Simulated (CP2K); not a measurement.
**C2H5FOSSi (SMILES CC(=S)O[SiH2]F) at PM6**

What is the energy change on altering one bond length of C2H5FOSSi at PM6? 

Program for the calculation: CP2K 2026.2.

2 further runs of the same task are left out: 2 that didn't finish.

## (1) The structure to begin with

C2H5FOSSi: 11 atoms, total charge 0, spin state singlet. As SMILES, `CC(=S)O[SiH2]F`. Geometry: a rough force-field guess. This is one conformer, not always the lowest.

Bond lengths: C1–C2 1.533 Å, C2–S3 1.697 Å, C2–O4 1.364 Å, O4–Si5 1.597 Å, Si5–F6 1.598 Å, C1–H7 1.121 Å, C1–H8 1.030 Å, C1–H9 1.077 Å, Si5–H10 1.470 Å, Si5–H11 1.519 Å. Some angles: C1–C2–S3 124.6°, C1–C2–O4 117.2°, S3–C2–O4 118.2°, C2–O4–Si5 131.1°, O4–Si5–F6 106.6°, C2–C1–H7 107.4°, C2–C1–H8 112.0°, C2–C1–H9 107.1°, O4–Si5–H10 111.8°, O4–Si5–H11 109.5°.

## (2) A single-point energy at PM6

molecule.xyz

```xyz
11

C     -0.247200    -0.063200    -1.435600
C     -0.989600     0.615400    -0.278700
S     -2.404600     1.536200    -0.451000
O     -0.445500     0.496300     0.966200
Si     0.793000    -0.363700     1.493200
F      2.058900     0.077000     0.623500
H     -0.813100     0.163400    -2.376600
H     -0.195700    -1.084300    -1.314200
H      0.711700     0.418300    -1.522700
H      0.551100    -1.807800     1.359900
H      1.046400    -0.044500     2.956600
```

run.inp

```
&GLOBAL
  PROJECT run
  RUN_TYPE ENERGY
  PRINT_LEVEL MEDIUM
&END GLOBAL
&FORCE_EVAL
  METHOD Quickstep
  &DFT
    &QS
      METHOD PM6
      EPS_DEFAULT 1.0E-10
      &SE
        &COULOMB
          CUTOFF [angstrom] 50
          RC_RANGE [angstrom] 0
        &END COULOMB
        &EXCHANGE
          CUTOFF [angstrom] 50
          RC_RANGE [angstrom] 0
        &END EXCHANGE
      &END SE
    &END QS
    &POISSON
      PERIODIC NONE
      POISSON_SOLVER ANALYTIC
    &END POISSON
    &SCF
      SCF_GUESS ATOMIC
      EPS_SCF 1.0E-06
      MAX_SCF 100
      ADDED_MOS 2
      &DIAGONALIZATION
        ALGORITHM STANDARD
      &END DIAGONALIZATION
      &MIXING
        METHOD DIRECT_P_MIXING
        ALPHA 0.4
      &END MIXING
    &END SCF
    &PRINT
      &MOMENTS
        PERIODIC F
        REFERENCE COM
        MAX_MOMENT 1
      &END MOMENTS
      &MO ON
        ENERGIES T
        OCCUPATION_NUMBERS T
        NDIGITS 6
        &EACH
          QS_SCF 0
        &END EACH
        ADD_LAST NUMERIC
      &END MO
      &HIRSHFELD OFF
      &END HIRSHFELD
    &END PRINT
  &END DFT
  &SUBSYS
    &CELL
      ABC 16.5 15.3 17.3
      PERIODIC NONE
    &END CELL
    &TOPOLOGY
      COORD_FILE_NAME molecule.xyz
      COORD_FILE_FORMAT XYZ
      &CENTER_COORDINATES
      &END CENTER_COORDINATES
    &END TOPOLOGY
  &END SUBSYS
&END FORCE_EVAL
```

Launch:

```bash
$ OMP_NUM_THREADS=1 cp2k.psmp run.inp > run.out
```

Log:

```text
CP2K| version string:                                       CP2K version 2026.2
[...]
 GLOBAL| Method name                                                        CP2K
[...]
 GLOBAL| Run type                                                         ENERGY
[...]
                             - Atoms:                                         11
[...]
                             - Spherical basis functions:                     39
[...]
 Number of electrons:                                                         36
[...]
     1 P_Mix/Diag. 0.40E+00    0.0     0.78150150       -41.2293077833 -4.12E+01
[...]
    23 DIIS/Diag.  0.24E-06    0.0     0.00000040       -48.6933930879 -6.11E-13
  *** SCF run converged in    23 steps ***
  Core-core repulsion energy [eV]:                           2817.84329893868971
  Core Hamiltonian energy [eV]:                             -2166.31093496260928
  Two-electron integral energy [eV]:                        -3953.09394913559890
  Electronic energy [eV]:                                   -4142.85790953040851
  Total energy [eV]:                                        -1325.01461059171902
  Atomic reference energy [eV]:                              1319.19328479645787
  Heat of formation [kcal/mol]:                              -134.24297258272856
[...]
 SE_DIPOLE| Moment [Debye]         -1.08549053       1.99756593       0.89225994
 SE_DIPOLE| Derivative [a.u.]       0.00000000       0.00000000       0.00000000
 ENERGY| Total FORCE_EVAL ( QS ) energy [hartree]            -48.693393087851746
[...]
```

Wall time 1.1 s (1 thread of Intel Xeon Platinum 8375C at 2.90GHz (Ice Lake), shared host); peak memory 0.19 GiB.

## (3) The distorted shape

molecule.xyz

```xyz
11

C     -0.123330    -0.149214    -1.382891
C     -0.865730     0.529386    -0.225991
S     -2.280730     1.450186    -0.398291
O     -0.321630     0.410286     1.018909
Si     0.793000    -0.363700     1.493200
F      2.058900     0.077000     0.623500
H     -0.689230     0.077386    -2.323891
H     -0.071830    -1.170314    -1.261491
H      0.835570     0.332286    -1.469991
H      0.551100    -1.807800     1.359900
H      1.046400    -0.044500     2.956600
```

gas.inp

```
&GLOBAL
  PROJECT gas
  RUN_TYPE ENERGY
  PRINT_LEVEL MEDIUM
&END

&FORCE_EVAL
  METHOD QUICKSTEP
  &DFT
    ! Quickstep
    &QS
      METHOD PM6
      EPS_DEFAULT 1.0E-10
      &SE
        &COULOMB
          CUTOFF [angstrom] 50
          RC_RANGE [angstrom] 0
        &END
        &EXCHANGE
          CUTOFF [angstrom] 50
          RC_RANGE [angstrom] 0
        &END
      &END
    &END
    ! isolated system
    &POISSON
      PERIODIC NONE
      POISSON_SOLVER ANALYTIC
    &END
    ! SCF settings
    &SCF
      SCF_GUESS ATOMIC
      EPS_SCF 1.0E-06
      MAX_SCF 100
      ADDED_MOS 2
      &DIAGONALIZATION
        ALGORITHM STANDARD
      &END
      &MIXING
        METHOD DIRECT_P_MIXING
        ALPHA 0.4
      &END
    &END
    &PRINT
      &MOMENTS
        PERIODIC F
        REFERENCE COM
        MAX_MOMENT 1
      &END
      &MO ON
        ENERGIES T
        OCCUPATION_NUMBERS T
        NDIGITS 6
        &EACH
          QS_SCF 0
        &END
        ADD_LAST NUMERIC
      &END
      &HIRSHFELD OFF
      &END
    &END
  &END
  ! atoms, cell and kinds
  &SUBSYS
    ! box in angstrom
    &CELL
      ABC 16.3 15.3 17.3
      PERIODIC NONE
    &END
    &TOPOLOGY
      COORD_FILE_NAME molecule.xyz
      COORD_FILE_FORMAT XYZ
      &CENTER_COORDINATES
      &END
    &END
  &END
&END
```

Launch:

```bash
$ OMP_NUM_THREADS=1 cp2k.psmp gas.inp > gas.out
```

Log:

```text
CP2K| version string:                                       CP2K version 2026.2
[...]
 GLOBAL| Method name                                                        CP2K
[...]
 GLOBAL| Run type                                                         ENERGY
[...]
                             - Atoms:                                         11
[...]
                             - Spherical basis functions:                     39
[...]
 Number of electrons:                                                         36
[...]
     1 P_Mix/Diag. 0.40E+00    0.0     0.77837310       -41.0261792897 -4.10E+01
[...]
    26 DIIS/Diag.  0.45E-06    0.0     0.00000091       -48.6652872785  5.83E-13
  *** SCF run converged in    26 steps ***
  Core-core repulsion energy [eV]:                           2866.38681962729333
  Core Hamiltonian energy [eV]:                             -2165.55914181478238
  Two-electron integral energy [eV]:                        -4050.15498087651576
  Electronic energy [eV]:                                   -4190.63663225303935
  Total energy [eV]:                                        -1324.24981262574693
  Atomic reference energy [eV]:                              1319.19328479645787
  Heat of formation [kcal/mol]:                              -116.60631110934405
[...]
 SE_DIPOLE| Moment [Debye]         -0.08598910       1.32784671       1.60625966
 SE_DIPOLE| Derivative [a.u.]       0.00000000       0.00000000       0.00000000
 ENERGY| Total FORCE_EVAL ( QS ) energy [hartree]            -48.665287278532986
[...]
```

Wall time 1.2 s (1 thread of Intel Xeon Platinum 8375C at 2.90GHz (Ice Lake), shared host); peak memory 0.19 GiB.

## (4) Outcome

Level: PM6.

| quantity | value |
| --- | --- |
| first shape: total energy | -48.69339 Eh |
| first shape: dipole moment | 2.44 D |
| first shape: HOMO energy | -9.34 eV |
| first shape: LUMO energy | -1.30 eV |
| first shape: HOMO–LUMO gap | 8.04 eV |
| first shape: heat of formation | -134.2 kcal/mol |
| distorted shape: total energy | -48.66529 Eh |
| distorted shape: dipole moment | 2.09 D |
| distorted shape: HOMO energy | -9.61 eV |
| distorted shape: LUMO energy | -1.64 eV |
| distorted shape: HOMO–LUMO gap | 7.97 eV |
| distorted shape: heat of formation | -116.6 kcal/mol |
| energy change with the O4–Si5 bond shortened from 1.597 to 1.438 Å | 0.765 eV |

**Reading.** With the O4–Si5 bond shortened from 1.597 to 1.438 Å the energy rises by 0.76 eV (17.6 kcal/mol). The first shape isn't relaxed at this level, so the change isn't measured from a minimum.
